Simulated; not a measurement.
# TaGeMo3: a trial structure relaxed, part 3 of 3

Where does this trial cell of TaGeMo3 go when cell and atoms are let free?

DFT PBE, scalar-relativistic, plane waves, PAW. The steps go on from the part before.

### 5 Full relaxation

The end of the coarse run is made exact in the group found at a tolerance of 0.06 Å and reduced to its primitive cell.

Contents of input.yaml:

```yaml
crystal:
  lattice:
    - [4.558253967, 0.0, 0.0]
    - [0.0, 4.558253967, 0.0]
    - [0.0, 0.0, 4.558253967]
  atoms:
    - { symbol: Ta, position: [0.0, 0.0, 0.0] }
    - { symbol: Ge, position: [0.5, 0.5, 0.5] }
    - { symbol: Mo, position: [0.5, 0.5, 0.0] }
    - { symbol: Mo, position: [0.0, 0.5, 0.5] }
    - { symbol: Mo, position: [0.5, 0.0, 0.5] }
basis:
  ecutwfc: 420
kpoints:
  mp_grid: { grid: [8, 8, 8] }
hamiltonian:
  xc: pbe
scf:
  occupations: { method: gaussian, width: 0.1 }
output:
  forces: true
  stress: true
  eigenvalues: true
relax:
  adjacent_minimum: "off"
  f_tol: 0.01
  max_steps: 80
  cell: { stress_tol: 0.05 }
```

Run with:

```bash
$ dft run input.yaml --threads 1 --pin off --max-ram 2560MiB --backend cpu --events-out ev --progress --plain --runs-dir out
```

Output:

```text
Warning: RAYON_NUM_THREADS=1 ignored (pool sized by the plan → 1); use --threads N
Engine: dft, x86_64-unknown-linux-gnu
Pseudopotentials: kind: paw
Pseudopotential: Ta, paw, valence charge 13, recommended cutoff 420 eV (normal), Ta.paw
Pseudopotential: Ge, paw, valence charge 14, recommended cutoff 420 eV (normal), Ge.paw
Pseudopotential: Mo, paw, valence charge 14, recommended cutoff 420 eV (normal), Mo.paw
Functional definition: PBE
  parameter kappa = 0.804
  parameter beta = 0.06672455060314922
  exchange = pbe_x(kappa = kappa, mu = beta*pi^2/3)
  correlation = pbe_c(beta = beta)
Crystal: 5 atoms, lattice volume = 94.710 Å³
Basis set: ecut = 420 eV, 1863 PW (Γ), exchange–correlation on 64×64×64 points (8 copies of the dense FFT grid, shifted against one another)
Bands: 42, of which v1, the nominal top of the filled ones, is band 35 counted from 1 (34 counted from 0)
Symmetry: 48 space group operations
Space group: Pm-3m (ITA 221), of the structure as read, at distance tolerance 4.6e-5 Å
k-points: 35 of 512
Non-local potential: Ta, projectors of the file, l = 0: 3, l = 1: 2, l = 2: 2, l = 3: 1
Non-local potential: Ge, projectors of the file, l = 0: 2, l = 1: 2, l = 2: 3, l = 3: 1
Non-local potential: Mo, projectors of the file, l = 0: 3, l = 1: 2, l = 2: 2, l = 3: 1
PAW form: soft (Blöchl's): semilocal exchange-correlation on the pseudo side does not see the compensation charge
PAW one-centre angular grid: Ta, 590 points (default); XC on 64 Gauss nodes
PAW one-centre angular grid: Ge, 590 points (default); XC on 64 Gauss nodes
PAW one-centre angular grid: Mo, 590 points (default); XC on 64 Gauss nodes
Initial density: superposition of atomic densities (neutral atoms: chi_scale 0, normalization atom), corrected by the library's trained network
Initial wavefunctions: pseudopotential atomic-orbital guess
Functional: x = pbe(κ = 0.804, μ = 0.2195149727645171), c = pbe(β = 0.06672455060314922)
SCF iter   1: F=—  HF=-29089.186381 eV  |F-HF|=—  |Δ(HF+E_count)|=         —  Δρ=1.24e-2  dr2=2.46e-1  ethr=1.77e-3  ⟨swp⟩=5.0  Hψ=5703  notcnv=0
preconditioner: auto → Kerker (q_TF=auto, 2.588 Å⁻¹)  [metal: Δε(μ)=0.035 eV  Ē_g=4.177 eV  σ=0.100 eV  W_gap=0.19  n_scr=26 (ndim 8)  ℏωp=19.8 eV  f_vac=0.000  D(μ)=4.66/eV (n_scr^D=32)]
SCF iter   2: F=—  HF=-29089.162475 eV  |F-HF|=—  |Δ(HF+E_count)|=   2.39e-2  Δρ=6.04e-3  dr2=5.19e-2  ethr=3.56e-4  ⟨swp⟩=1.0  Hψ=1751  notcnv=0  defer=1
SCF iter   3: F=—  HF=-29089.156376 eV  |F-HF|=—  |Δ(HF+E_count)|=   6.10e-3  Δρ=1.22e-3  dr2=1.26e-3  ethr=7.52e-5  ⟨swp⟩=2.0  Hψ=1696  notcnv=0  defer=1
SCF iter   4: F=—  HF=-29089.155919 eV  |F-HF|=—  |Δ(HF+E_count)|=   4.57e-4  Δρ=4.76e-4  dr2=1.70e-4  ethr=1.83e-6  ⟨swp⟩=2.0  Hψ=2050  notcnv=0  defer=1
SCF iter   5: F=—  HF=-29089.155903 eV  |F-HF|=—  |Δ(HF+E_count)|=   1.63e-5  Δρ=1.41e-4  dr2=1.19e-5  ethr=2.47e-7  ⟨swp⟩=2.0  Hψ=2066  notcnv=0  defer=1
SCF iter   6: F=—  HF=-29089.156007 eV  |F-HF|=—  |Δ(HF+E_count)|=   1.04e-4  Δρ=2.84e-5  dr2=8.42e-7  ethr=1.73e-8  ⟨swp⟩=2.0  Hψ=2091  notcnv=0  defer=7
SCF iter   7: F=-29089.156007 eV  HF=-29089.156007 eV  |F-HF|=2.10e-8  |Δ(HF+E_count)|=   2.78e-7  Δρ=5.96e-6  dr2=5.09e-8  ethr=1.45e-10  ⟨swp⟩=8.7  Hψ=6033  notcnv=0
SCF 1 converged in 7 iterations: F = -29089.156007 eV  dr2 = 5.09e-8
relax step   1: F+E_penalty+E_count = -29089.15600685 eV  Δ(F+E_penalty+E_count) = +0.000e0 eV  max|allowed force component| = 5.648e-29 eV/Å  Δτ_max = 0.0000 Å  P = +0.221 GPa  Ω = 94.710 Å³  (7 SCF iters, dr2 threshold 1.00e-7 eV, accepted)
Crystal: 5 atoms, lattice volume = 94.897 Å³
Initial density: handed on by an earlier stage of this run
Initial wavefunctions: those handed on with the density
iter 1 solved again at ethr=8.78e-8 eV; its pass at ethr=3.10e-3 eV (dr2=6.05e-5 eV) is discarded
SCF iter   1: F=—  HF=-29089.155923 eV  |F-HF|=—  |Δ(HF+E_count)|=         —  Δρ=1.89e-4  dr2=6.09e-5  ethr=8.78e-8  ⟨swp⟩=2.0  Hψ=6150  notcnv=0
preconditioner: auto → Kerker (q_TF=auto, 2.587 Å⁻¹)  [metal: Δε(μ)=0.024 eV  Ē_g=4.161 eV  σ=0.100 eV  W_gap=0.13  n_scr=26 (ndim 8)  ℏωp=19.8 eV  f_vac=0.000  D(μ)=5.19/eV (n_scr^D=56)]
SCF iter   2: F=—  HF=-29089.156020 eV  |F-HF|=—  |Δ(HF+E_count)|=   9.75e-5  Δρ=9.47e-5  dr2=1.25e-5  ethr=8.78e-8  ⟨swp⟩=1.7  Hψ=1513  notcnv=0
SCF iter   3: F=—  HF=-29089.156018 eV  |F-HF|=—  |Δ(HF+E_count)|=   1.79e-6  Δρ=2.58e-5  dr2=7.19e-7  ethr=1.82e-8  ⟨swp⟩=2.0  Hψ=2089  notcnv=0
iter 4 did not close the SCF: its close was put off for the readings that it lacked (scf_convergence_deferred on its scf_iter line)
SCF iter   4: F=-29089.156018 eV  HF=-29089.156018 eV  |F-HF|=2.83e-8  |Δ(HF+E_count)|=   2.80e-7  Δρ=9.49e-6  dr2=7.72e-8  ethr=1.04e-9  ⟨swp⟩=2.0  Hψ=2094  notcnv=0
iter 5 did not close the SCF: its close was put off for the readings that it lacked (scf_convergence_deferred on its scf_iter line)
SCF iter   5: F=-29089.156018 eV  HF=-29089.156018 eV  |F-HF|=2.60e-9  |Δ(HF+E_count)|=   6.23e-9  Δρ=2.07e-6  dr2=4.85e-9  ethr=1.12e-10  ⟨swp⟩=2.0  Hψ=2102  notcnv=0
SCF iter   6: F=-29089.156018 eV  HF=-29089.156018 eV  |F-HF|=8.73e-11  |Δ(HF+E_count)|=  5.09e-10  Δρ=4.83e-7  dr2=1.91e-10  ethr=7.03e-12  ⟨swp⟩=2.0  Hψ=4250  notcnv=0
SCF 2 converged in 6 iterations: F = -29089.156018 eV  dr2 = 1.91e-10
relax step   2: F+E_penalty+E_count = -29089.15601813 eV  Δ(F+E_penalty+E_count) = -1.129e-5 eV  max|allowed force component| = 2.351e-29 eV/Å  Δτ_max = 0.0000 Å  P = -0.118 GPa  Ω = 94.897 Å³  energy of the carried Pulay correction = -4.870e-5 eV  (6 SCF iters, dr2 threshold 1.22e-7 eV, accepted)
Crystal: 5 atoms, lattice volume = 94.832 Å³
iter 1 solved again at ethr=1.04e-8 eV; its pass at ethr=3.10e-3 eV (dr2=7.14e-6 eV) is discarded
SCF iter   1: F=—  HF=-29089.155956 eV  |F-HF|=—  |Δ(HF+E_count)|=         —  Δρ=6.50e-5  dr2=7.11e-6  ethr=1.04e-8  ⟨swp⟩=2.0  Hψ=6227  notcnv=0
preconditioner: auto → Kerker (q_TF=auto, 2.587 Å⁻¹)  [metal: Δε(μ)=0.017 eV  Ē_g=4.165 eV  σ=0.100 eV  W_gap=0.10  n_scr=26 (ndim 8)  ℏωp=19.8 eV  f_vac=0.000  D(μ)=5.17/eV (n_scr^D=56)]
SCF iter   2: F=—  HF=-29089.156059 eV  |F-HF|=—  |Δ(HF+E_count)|=   1.03e-4  Δρ=3.28e-5  dr2=1.49e-6  ethr=1.03e-8  ⟨swp⟩=1.7  Hψ=1520  notcnv=0
SCF iter   3: F=—  HF=-29089.156059 eV  |F-HF|=—  |Δ(HF+E_count)|=   2.18e-7  Δρ=8.30e-6  dr2=7.58e-8  ethr=2.16e-9  ⟨swp⟩=2.0  Hψ=2083  notcnv=0
iter 4 did not close the SCF: its close was put off for the readings that it lacked (scf_convergence_deferred on its scf_iter line)
SCF iter   4: F=-29089.156059 eV  HF=-29089.156059 eV  |F-HF|=4.04e-9  |Δ(HF+E_count)|=   2.66e-8  Δρ=3.00e-6  dr2=8.16e-9  ethr=1.10e-10  ⟨swp⟩=2.0  Hψ=2080  notcnv=0
iter 5 did not close the SCF: its close was put off for the readings that it lacked (scf_convergence_deferred on its scf_iter line)
SCF iter   5: F=-29089.156059 eV  HF=-29089.156059 eV  |F-HF|=2.76e-10  |Δ(HF+E_count)|=   1.12e-9  Δρ=7.31e-7  dr2=5.99e-10  ethr=1.18e-11  ⟨swp⟩=2.0  Hψ=2084  notcnv=0
SCF iter   6: F=-29089.156059 eV  HF=-29089.156059 eV  |F-HF|=1.82e-11  |Δ(HF+E_count)|=  5.46e-11  Δρ=1.80e-7  dr2=3.14e-11  ethr=1.00e-12  ⟨swp⟩=1.5  Hψ=3705  notcnv=0
SCF 3 converged in 6 iterations: F = -29089.156059 eV  dr2 = 3.14e-11
relax step   3: F+E_penalty+E_count = -29089.15605909 eV  Δ(F+E_penalty+E_count) = -4.096e-5 eV  max|allowed force component| = 4.444e-30 eV/Å  Δτ_max = 0.0000 Å  P = -0.000 GPa  Ω = 94.832 Å³  energy of the carried Pulay correction = -3.175e-5 eV  (6 SCF iters, dr2 threshold 3.47e-8 eV, accepted)
Initial wavefunctions: pseudopotential atomic-orbital guess (no wavefunctions were taken with the density)
iter 1 solved again at ethr=2.07e-8 eV; its pass at ethr=3.10e-3 eV (dr2=1.43e-5 eV) is discarded
SCF iter   1: F=—  HF=-29089.155989 eV  |F-HF|=—  |Δ(HF+E_count)|=         —  Δρ=2.55e-6  dr2=1.05e-9  ethr=2.07e-8  ⟨swp⟩=3.1  Hψ=9706  notcnv=0
preconditioner: auto → Kerker (q_TF=auto, 2.587 Å⁻¹)  [metal: Δε(μ)=0.017 eV  Ē_g=4.164 eV  σ=0.100 eV  W_gap=0.10  n_scr=26 (ndim 8)  ℏωp=19.8 eV  f_vac=0.000  D(μ)=5.17/eV (n_scr^D=56)]
SCF iter   2: F=—  HF=-29089.156095 eV  |F-HF|=—  |Δ(HF+E_count)|=   1.06e-4  Δρ=1.57e-6  dr2=4.06e-10  ethr=1.52e-12  ⟨swp⟩=3.0  Hψ=3353  notcnv=0
SCF iter   3: F=—  HF=-29089.156095 eV  |F-HF|=—  |Δ(HF+E_count)|=  2.00e-10  Δρ=7.36e-7  dr2=7.72e-11  ethr=1.00e-12  ⟨swp⟩=2.0  Hψ=1679  notcnv=0
iter 4 did not close the SCF: its close was put off for the readings that it lacked (scf_convergence_deferred on its scf_iter line)
SCF iter   4: F=-29089.156095 eV  HF=-29089.156095 eV  |F-HF|=3.64e-12  |Δ(HF+E_count)|=  7.64e-11  Δρ=6.06e-8  dr2=2.55e-12  ethr=1.00e-12  ⟨swp⟩=1.0  Hψ=1470  notcnv=0
iter 5 did not close the SCF: its close was put off for the readings that it lacked (scf_convergence_deferred on its scf_iter line)
SCF iter   5: F=-29089.156095 eV  HF=-29089.156095 eV  |F-HF|=1.09e-11  |Δ(HF+E_count)|=  7.28e-12  Δρ=2.87e-8  dr2=5.05e-13  ethr=1.00e-12  ⟨swp⟩=1.0  Hψ=1470  notcnv=0
iter 6 did not close the SCF: its close was put off for the readings that it lacked (scf_convergence_deferred on its scf_iter line)
SCF iter   6: F=-29089.156095 eV  HF=-29089.156095 eV  |F-HF|=7.28e-12  |Δ(HF+E_count)|=  1.46e-11  Δρ=6.27e-9  dr2=4.92e-14  ethr=1.00e-12  ⟨swp⟩=1.0  Hψ=1470  notcnv=0
iter 7 did not close the SCF: its close was put off for the readings that it lacked (scf_convergence_deferred on its scf_iter line)
SCF iter   7: F=-29089.156095 eV  HF=-29089.156095 eV  |F-HF|=3.64e-12  |Δ(HF+E_count)|=    0.00e0  Δρ=2.57e-9  dr2=4.39e-15  ethr=1.00e-12  ⟨swp⟩=1.0  Hψ=1470  notcnv=0
SCF iter   8: F=-29089.156095 eV  HF=-29089.156095 eV  |F-HF|=3.64e-12  |Δ(HF+E_count)|=  7.28e-12  Δρ=5.68e-10  dr2=1.97e-16  ethr=1.00e-12  ⟨swp⟩=1.0  Hψ=3081  notcnv=0
SCF 4 converged in 8 iterations: F = -29089.156095 eV  dr2 = 1.97e-16
relax step   4: F+E_penalty+E_count = -29089.15609476 eV  Δ(F+E_penalty+E_count) = -3.567e-5 eV  max|allowed force component| = 1.896e-29 eV/Å  Δτ_max = 0.0000 Å  P = -0.000 GPa  Ω = 94.832 Å³  stress off target by 1.92e-4 GPa  SCF on the basis re-selected at this cell (its energy is not comparable with the rows above)  (8 SCF iters)
basis re-selected at this cell: Δ(F+E_penalty+E_count) = -3.567e-5 eV, ΔP = -0.000 GPa vs the last step (what re-selecting the basis moved, of the pressure what is left beyond the Pulay correction that the steps carried, after the strain that the cell walked since its last selection, with what the two solves' SCF thresholds leave and, on support functions, any second-order correction that the steps lacked; it is no measure of the basis error at this ecutwfc). This SCF's stress stands 1.92e-4 GPa from its target on what of the cell is left free (relax.cell.stress_tol is 5.00e-2 GPa) and its largest allowed force component is 1.90e-29 eV/Å (relax.f_tol is 1.00e-2 eV/Å): within both
SCF converged after 8 iterations
Free energy (F): -29089.156095 eV
Harris-Foulkes:  -29089.156095 eV  (|F-HF|=3.64e-12)
Internal energy: -29089.130222 eV  (E = F + TS)
E sigma→0 (E₀):  -29089.143158 eV
Entropy (-TS):   -0.025873 eV (-5.175 meV/atom)
Fermi energy:    15.444146 eV
--- Per-component energies (eV) ---
  E_band       = -589.741924
  E_kinetic    = 1791.760695
  E_local      = -6342.977368  (includes V_loc(G=0)·N_el)
  E_nonlocal   = 863.868479
  E_hartree    = 2451.124481
  E_xc         = -840.301600
  E_vxc        = -949.924879  (∫ρ·V_xc dr)
  E_paw        = -20018.639156  (= ΣΔE_a)
  E_vpaw       = -854.718438  (= ΣTr[D̂ρ^β])
  E_aug_tail   = 0.000626  (compensation charges beyond the density's cutoff)
  E_ewald      = -6993.966379
  E_smearing   = -0.025873  (= −TS)
  E_closure    = 0.000000  (closes the sum)
  Σ components = -29089.156095   (vs F -29089.156095, Δ=0.00e0)
--- Forces (eV/Å), atoms counted from 1 ---
  atom   1  Ta     0.00000000    -0.00000000     0.00000000
  atom   2  Ge     0.00000000     0.00000000    -0.00000000
  atom   3  Mo     0.00000000    -0.00000000    -0.00000000
  atom   4  Mo    -0.00000000     0.00000000     0.00000000
  atom   5  Mo    -0.00000000    -0.00000000    -0.00000000
  max |Σ_I F_I| component: 3.14e-29 eV/Å
--- Stress (GPa, compression-positive) ---
       -0.000192       0.000000      -0.000000
        0.000000      -0.000192      -0.000000
       -0.000000      -0.000000      -0.000192
  P = ⅓ Tr σ = -0.0002 GPa (-0.002 kbar)
--- Band table (eV; the first three rows and the last of 35) ---
  k-point 0: bands = ["-53.1955", "-45.3818", "-45.3347", "-45.3347", "-19.7440", "-19.7440", "-19.7440", "-19.5589", "-19.5589", "-19.5589", "-19.3396", "-19.3396", "-19.3396", "-19.2732", "-19.2732", "-19.2732", "-8.7795", "-8.7795", "-8.6452", "-8.6452", "-8.6452", "4.2702", "10.1657", "12.3667", "12.3667", "12.3667", "12.3896", "12.3896", "14.7117", "14.7117", "14.7117", "14.8940", "14.8940", "14.8940", "15.8492", "15.8492", "17.7282", "17.7282", "17.7282", "17.7289", "18.0972", "18.0972"]
  k-point 1: bands = ["-53.1955", "-45.3802", "-45.3362", "-45.3347", "-19.7399", "-19.7378", "-19.7378", "-19.5595", "-19.5595", "-19.5593", "-19.3411", "-19.3411", "-19.3400", "-19.2866", "-19.2779", "-19.2779", "-8.7795", "-8.7635", "-8.6452", "-8.6434", "-8.6434", "4.3866", "10.2772", "12.3958", "12.3958", "12.4255", "12.4293", "12.5019", "13.9258", "14.4958", "14.4958", "14.7788", "15.0272", "15.0272", "15.8681", "16.0506", "17.5795", "17.7286", "17.8428", "17.8428", "17.9608", "18.0376"]
  k-point 2: bands = ["-53.1955", "-45.3757", "-45.3402", "-45.3347", "-19.7309", "-19.7215", "-19.7215", "-19.5626", "-19.5626", "-19.5563", "-19.3431", "-19.3431", "-19.3411", "-19.3218", "-19.2909", "-19.2909", "-8.7795", "-8.7250", "-8.6451", "-8.6390", "-8.6390", "4.7005", "10.5405", "12.2979", "12.4757", "12.4757", "12.6070", "12.8110", "12.9828", "14.1416", "14.1416", "14.4782", "15.2541", "15.2541", "15.8419", "15.9105", "17.1411", "17.4229", "17.5227", "17.5227", "17.7295", "17.9203"]
  k-point 34: bands = ["-53.1954", "-45.3489", "-45.3489", "-45.3489", "-19.9709", "-19.6641", "-19.6641", "-19.6641", "-19.5903", "-19.5903", "-19.3434", "-19.3434", "-19.3434", "-19.2549", "-19.2549", "-19.2549", "-8.6209", "-8.6209", "-8.6209", "-8.6091", "-8.6091", "7.8019", "9.7357", "9.7357", "9.7357", "11.6884", "13.5973", "13.5973", "13.5973", "14.6554", "14.6554", "14.6554", "15.2774", "15.2774", "15.7238", "15.7238", "15.7238", "17.5171", "17.5171", "17.5171", "17.7145", "17.7145"]
--- Relaxed structure (3 steps of the walk, 3 accepted, 1 SCFs on fresh bases) ---
  F+E_penalty+E_count = -29089.15609476 eV   max|allowed force component| = 1.896e-29 eV/Å   (the final SCF, on the basis selected at the relaxed cell)
  cell:  # Å, volume = 94.8319 Å³
    - [4.560209304574743, 8.024708101613482e-35, 0.0]
    - [8.024708101613482e-35, 4.560209304574743, -3.209883240645393e-35]
    - [-3.209883240645393e-35, -3.209883240645393e-35, 4.560209304574743]
  atoms:
    - { symbol: Ta, position: [2.640717744995422e-37, -1.2068905331915247e-37, -2.750747623692328e-39] }
    - { symbol: Ge, position: [0.5, 0.5, 0.5] }
    - { symbol: Mo, position: [0.5, 0.5, 2.475672888702596e-38] }
    - { symbol: Mo, position: [-5.061375683770078e-37, 0.5, 0.5] }
    - { symbol: Mo, position: [0.5, 2.5444415796753677e-38, 0.5] }
```

Run time: 24 s. Hardware: 1 thread of AMD EPYC 7R32 (Zen 2), shared host; peak memory 0.48 GiB.

Relaxation path:

| step | energy from step 1 (eV/cell) | largest force component (eV/Å) | pressure (GPa) | volume (Å³) |
| --- | --- | --- | --- | --- |
| 1 | 0.0000 | 0.0000 | 0.22 | 94.71 |
| 2 | 0.0000 | 0.0000 | -0.12 | 94.90 |
| 3 | -0.0001 | 0.0000 | 0.00 | 94.83 |
| 4 | -0.0001 | 0.0000 | 0.00 | 94.83 |

Step 1 is the start. Step 4 repeats the geometry before it on a plane-wave basis chosen anew for that cell, so its energy need not be comparable with the rows above.

|  | before | after | change |
| --- | --- | --- | --- |
| a (Å) | 4.558 | 4.560 | 0.0 % |
| b (Å) | 4.558 | 4.560 | 0.0 % |
| c (Å) | 4.558 | 4.560 | 0.0 % |
| volume (Å³/atom) | 18.94 | 18.97 | +0.1 % |
| shortest distance (Å) | 2.279 | 2.280 | 0.0 % |
| space group (0.01 Å) | Pm-3m | Pm-3m | same |

Forces and stress were held to the start's 48 operations: a distortion of lower symmetry was not tested.

### 6 Changing settings: hubbard.sites [{species: Ta, l: d, u_eff: 6.0}], hubbard.double_counting fll, preconditioner ldos

input.yaml: that of step 5 with these lines changed.

```diff
@@ -17,8 +17,10 @@
   xc: pbe
+  hubbard: { sites: [{ species: Ta, l: d, u_eff: 6.0 }], double_counting: fll }
 scf:
   occupations: { method: gaussian, width: 0.1 }
+  mixing: { preconditioner: ldos }
 output:
   forces: true
+  eigenvalues: true
   stress: true
-  eigenvalues: true
 relax:
```

Run with:

```bash
$ dft run input.yaml --threads 1 --pin off --max-ram 2560MiB --backend cpu --events-out ev --progress --plain --runs-dir out
```

Output, cut to the lines that bear on the results:

```text
Warning: RAYON_NUM_THREADS=1 ignored (pool sized by the plan → 1); use --threads N
Ta: projections on atomic orbitals take those of the free atom [Kr 4d10 4f14] 5s2 5p6 5d3 6s2, of charge +0.00 (hamiltonian.pseudopotentials.projection_atoms); the dataset's partial waves leave at most 6.0e-5 of an orbital's norm unspanned inside its sphere
[...]
  cell:  # Å, volume = 96.2985 Å³
    - [4.583598111779277, -5.135813185032629e-34, -6.419766481290786e-34]
    - [-2.5679065925163148e-34, 4.583598111779277, 0.0]
    - [2.5679065925163143e-34, 0.0, 4.583598111779277]
  atoms:
    - { symbol: Ta, position: [2.7023344958750874e-35, -3.5979779321784705e-36, -1.2103289680087461e-36] }
    - { symbol: Ge, position: [0.5, 0.5, 0.5] }
    - { symbol: Mo, position: [0.5, 0.5, 9.902691556411905e-37] }
    - { symbol: Mo, position: [-2.2270053011773695e-35, 0.5, 0.5] }
    - { symbol: Mo, position: [0.5, 2.7287416732574374e-36, 0.5] }
```

It took 38 s on 1 thread of AMD EPYC 7R32 (Zen 2), shared host; peak memory 0.59 GiB.

```tsv
run	ending	energy change	pressure (GPa)	gap (eV)	force (eV/Å)	cycles	time
step 5	converged	0	0.0	0.00	0.00	-	24 s
variant	converged	+1.29 eV/atom (U changed: no physical gain or loss)	0.0	0.00	0.00	-	38 s
```

Changing the Hubbard U and mixing moves the energy by +1.29 eV/atom, and the final volume goes from 94.83 to 96.30 Å³. The U term adds an energy of its own, so the shift says nothing about which run is better. Cost: 38 s against 24 s.

### 7 Results

What follows sums up all 3 parts. Changes of volume or cell count from the first structure of part 1.

| quantity | value |
| --- | --- |
| symmetry at the end (tolerance 0.05 Å) | space group Pm-3m (No. 221) |
| conventional cell | a = 4.560 Å, b = 4.560 Å, c = 4.560 Å, α = 90.00°, β = 90.00°, γ = 90.00° |
| volume | 18.97 Å³/atom |
| energy over the elements | +1.23 eV/atom |
| gap on the mesh | none (metal) |

The space group Pm-3m (No. 221) is kept, and the volume per atom grows by 27.4 % from the first guess. The formation energy is positive, so the separate elements lie lower. No finished test with a distortion of lower symmetry is shown, so the end may be a saddle point. Spin-orbit coupling is left out for Ta. Other magnetic orders were not searched.
